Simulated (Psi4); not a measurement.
# CH5In (SMILES [CH3][InH2]): UMP2/def2-TZVPP (core potential, density fitting for correlation)

Aim: the energy difference between two shapes of CH5In at UMP2/def2-TZVPP (core potential, density fitting for correlation), from 2 runs. 

The results are computed with Psi4 1.11.

2 further runs of the same task are left out: 1 that didn't finish, 1 set aside as unsound or not needed.

### 1 Starting point

CH5In has 7 atoms, charge 0, and is taken as a singlet. As SMILES, `[CH3][InH2]`. The coordinates come from a PBE0-D4/def2-TZVP relaxation.

Bond lengths: C1–In2 2.153 Å, C1–H3 1.090 Å, C1–H4 1.093 Å, C1–H5 1.091 Å, In2–H6 1.730 Å, In2–H7 1.731 Å. Angles: C1–In2–H6 120.8°, C1–In2–H7 120.0°, In2–C1–H3 111.6°, In2–C1–H4 109.1°, In2–C1–H5 110.7°, H6–In2–H7 119.3°, H3–C1–H4 108.3°, H3–C1–H5 109.4°, H4–C1–H5 107.6°.

### 2 The energy at UMP2/def2-TZVPP (core potential, density fitting for correlation)

The input, job.json:

```json
{
  "schema_name": "qcschema_input",
  "schema_version": 1,
  "molecule": {
    "schema_name": "qcschema_molecule",
    "schema_version": 2,
    "symbols": ["C", "In", "H", "H", "H", "H", "H"],
    "geometry": [-0.99872026, -1.32394212, -0.94221745, 1.12306424, 1.48116734, 1.10360006, -2.6750963, -1.91315873, 0.09921062, -1.60305467, -0.52912331, -2.75125226, 0.17234302, -2.97253919, -1.345485, -0.25227844, 3.16907071, 3.54304751, 4.23374241, 2.08852531, 0.29309652],
    "molecular_charge": 0,
    "molecular_multiplicity": 1
  },
  "driver": "energy",
  "model": {
    "method": "mp2",
    "basis": "def2-TZVPP"
  },
  "keywords": {
    "reference": "uhf",
    "scf_type": "pk",
    "num_frozen_docc": 5,
    "mp2_type": "df"
  }
}
```

Run with:

```bash
$ psi4 --qcschema job.json -n 1 --memory 1600MB
```

stdout:

```text
[...]
    !!!  WARNING: ECP capability is in beta. Please check occupations closely.  !!!
[...]
  Running in c1 symmetry.
[...]
  Nuclear repulsion =   68.516881910565402
[...]
  Multiplicity = 1
[...]
  Nalpha       = 16
  Nbeta        = 16
[...]
    Number of basis functions: 151
[...]
   @UHF iter   1:  -229.82894308087739   -1.34948e+00   3.51128e-03 ADIIS/DIIS
[...]
   @UHF iter  11:  -229.96833882722578   -7.04858e-12   2.19686e-09 DIIS
[...]
   @S^2 Observed:               -1.065814104E-13
[...]
    Orbital Energies [Eh]
    ---------------------
    Alpha Occupied:
       1A    -11.203935     2A     -5.370675     3A     -3.632961
       4A     -3.622678     5A     -3.621626     6A     -1.023577
       7A     -1.013629     8A     -1.013448     9A     -1.012958
      10A     -1.009494    11A     -0.905589    12A     -0.545080
      13A     -0.540966    14A     -0.538764    15A     -0.395348
      16A     -0.376682
    Alpha Virtual:
      17A      0.027688    18A      0.079164    19A      0.099216
      20A      0.132710    21A      0.146067    22A      0.170215
      23A      0.216331    24A      0.228352    25A      0.238625
[...]
  @UHF Final Energy:  -229.96833882722578
   => Energetics <=
    Nuclear Repulsion Energy =             68.5168819105654023
    One-Electron Energy =                -525.3156188989570410
    Two-Electron Energy =                 226.8303981611658457
    Total Energy =                       -229.9683388272257787
  UHF NO Occupations:
  HONO-2 :   14  A 2.0000000
  HONO-1 :   15  A 2.0000000
[...]
 Multipole Moments:
 ------------------------------------------------------------------------------------
     Multipole            Electronic (a.u.)      Nuclear  (a.u.)        Total (a.u.)
 ------------------------------------------------------------------------------------
 L = 1.  Multiply by 2.5417464519 to convert [e a0] to [Debye]
 Dipole X            :         10.7613491          -10.8923141           -0.1309650
 Dipole Y            :         14.2106636          -14.3812605           -0.1705969
 Dipole Z            :         10.4922236          -10.6120548           -0.1198312
 Magnitude           :                                                    0.2462004
[...]
```

The result, in JSON:

```text
{
 "driver": "energy",
 "model": {
  "method": "mp2",
  "basis": "def2-TZVPP"
 },
 "success": true,
 "return_result": -230.45206726496113,
 "properties": {
  "calcinfo_nbasis": 151,
  "calcinfo_nmo": 151,
  "calcinfo_nalpha": 16,
  "calcinfo_nbeta": 16,
  "calcinfo_natom": 7,
  "nuclear_repulsion_energy": 68.5168819105654,
  "return_energy": -230.45206726496113,
  "scf_one_electron_energy": -525.315618898957,
  "scf_two_electron_energy": 226.83039816116585,
  "scf_dipole_moment": [-0.1309649641455728, -0.17059686055525347, -0.11983119207133797],
  "scf_total_energy": -229.96833882722578,
  "scf_iterations": 11,
  "mp2_same_spin_correlation_energy": -0.13170283121773316,
  "mp2_opposite_spin_correlation_energy": -0.3520256065176092,
  "mp2_singles_energy": -2.8670681502601737e-26,
  "mp2_doubles_energy": -0.48372843773534235,
  "mp2_correlation_energy": -0.48372843773534235,
  "mp2_total_energy": -230.45206726496113
 }
}
```

Wall time 21 s (1 thread of Intel Xeon Platinum 8259CL at 2.50GHz (Skylake/Cascade Lake), shared host); peak memory 1.2 GiB.

### 3 The distorted shape at the same level

The input, input.json:

```json
{
 "schema_name": "qcschema_input",
 "schema_version": 1,
 "molecule": {
  "schema_name": "qcschema_molecule",
  "schema_version": 2,
  "symbols": ["C", "In", "H", "H", "H", "H", "H"],
  "geometry": [-1.08616544, -1.44417028, -0.93523113, 0.89867816, 1.53234112, 1.01413853, -2.33053876, -1.9315571, -0.05659541, -1.44310258, -0.50803397, -3.06783241, 0.23167286, -2.95749319, -1.42829091, -0.3135547, 3.22939833, 3.50912882, 4.37447031, 2.09185879, 0.41435458],
  "molecular_charge": 0,
  "molecular_multiplicity": 1
 },
 "driver": "energy",
 "model": {
  "method": "mp2",
  "basis": "def2-TZVPP"
 },
 "keywords": {
  "reference": "uhf",
  "scf_type": "pk",
  "num_frozen_docc": 5,
  "mp2_type": "df"
 }
}
```

Run with:

```bash
$ psi4 --qcschema input.json -n 1 --memory 1600MB
```

stdout:

```text
[...]
    !!!  WARNING: ECP capability is in beta. Please check occupations closely.  !!!
[...]
  Running in c1 symmetry.
[...]
  Nuclear repulsion =   68.691419373169140
[...]
  Multiplicity = 1
[...]
  Nalpha       = 16
  Nbeta        = 16
[...]
    Number of basis functions: 151
[...]
   @UHF iter   1:  -229.72316407208822   -1.30617e+00   3.76939e-03 ADIIS/DIIS
[...]
   @UHF iter  11:  -229.88820190768840   -1.24771e-11   4.09018e-09 DIIS
[...]
   @S^2 Observed:               -1.101341240E-13
[...]
    Orbital Energies [Eh]
    ---------------------
    Alpha Occupied:
       1A    -11.203416     2A     -5.374736     3A     -3.637051
       4A     -3.626922     5A     -3.625677     6A     -1.028894
       7A     -1.018591     8A     -1.017774     9A     -1.016487
      10A     -1.012329    11A     -0.939077    12A     -0.618546
      13A     -0.534833    14A     -0.506390    15A     -0.386823
      16A     -0.372217
    Alpha Virtual:
      17A      0.027170    18A      0.077571    19A      0.097005
      20A      0.129993    21A      0.142830    22A      0.163631
      23A      0.200569    24A      0.221094    25A      0.233881
[...]
  @UHF Final Energy:  -229.88820190768840
   => Energetics <=
    Nuclear Repulsion Energy =             68.6914193731691398
    One-Electron Energy =                -525.3197188372560049
    Two-Electron Energy =                 226.7400975563984673
    Total Energy =                       -229.8882019076883978
  UHF NO Occupations:
  HONO-2 :   14  A 2.0000000
  HONO-1 :   15  A 2.0000000
[...]
 Multipole Moments:
 ------------------------------------------------------------------------------------
     Multipole            Electronic (a.u.)      Nuclear  (a.u.)        Total (a.u.)
 ------------------------------------------------------------------------------------
 L = 1.  Multiply by 2.5417464519 to convert [e a0] to [Debye]
 Dipole X            :          8.7158853           -9.1354601           -0.4195748
 Dipole Y            :         14.8651235          -15.0426584           -0.1775349
 Dipole Z            :         10.1403956          -10.3295878           -0.1891922
 Magnitude           :                                                    0.4933106
[...]
```

The result, in JSON:

```text
{
 "driver": "energy",
 "model": {
  "method": "mp2",
  "basis": "def2-TZVPP"
 },
 "success": true,
 "return_result": -230.3708104683216,
 "properties": {
  "calcinfo_nbasis": 151,
  "calcinfo_nmo": 151,
  "calcinfo_nalpha": 16,
  "calcinfo_nbeta": 16,
  "calcinfo_natom": 7,
  "nuclear_repulsion_energy": 68.69141937316914,
  "return_energy": -230.3708104683216,
  "scf_one_electron_energy": -525.319718837256,
  "scf_two_electron_energy": 226.74009755639847,
  "scf_dipole_moment": [-0.41957483616078406, -0.1775348906143126, -0.18919220727076258],
  "scf_total_energy": -229.8882019076884,
  "scf_iterations": 11,
  "mp2_same_spin_correlation_energy": -0.13100497049608462,
  "mp2_opposite_spin_correlation_energy": -0.3516035901370979,
  "mp2_singles_energy": -7.603859362760151e-26,
  "mp2_doubles_energy": -0.4826085606331825,
  "mp2_correlation_energy": -0.4826085606331825,
  "mp2_total_energy": -230.3708104683216
 }
}
```

Run time: 22 s. Hardware: 1 thread of Intel Xeon Platinum 8259CL at 2.50GHz (Skylake/Cascade Lake), shared host; peak memory 1.2 GiB.

### 4 Summary of results

Level: UMP2/def2-TZVPP (core potential, density fitting for correlation), 5 core orbitals frozen.

| quantity | value |
| --- | --- |
| first shape: total energy | -230.45207 Eh |
| first shape: HOMO energy (Hartree–Fock orbitals) | -10.25 eV |
| first shape: LUMO energy (Hartree–Fock orbitals) | 0.75 eV |
| first shape: HOMO–LUMO gap (Hartree–Fock orbitals) | 11.00 eV |
| first shape: correlation energy (5 core orbitals frozen) | -483.7 mEh |
| distorted shape: total energy | -230.37081 Eh |
| distorted shape: HOMO energy (Hartree–Fock orbitals) | -10.13 eV |
| distorted shape: LUMO energy (Hartree–Fock orbitals) | 0.74 eV |
| distorted shape: HOMO–LUMO gap (Hartree–Fock orbitals) | 10.87 eV |
| distorted shape: correlation energy (5 core orbitals frozen) | -482.6 mEh |
| energy change with the atoms displaced | 2.211 eV |

What this shows: With the atoms displaced the energy rises by 2.21 eV (51 kcal/mol). The first shape isn't relaxed at this level, so the change isn't measured from a minimum.
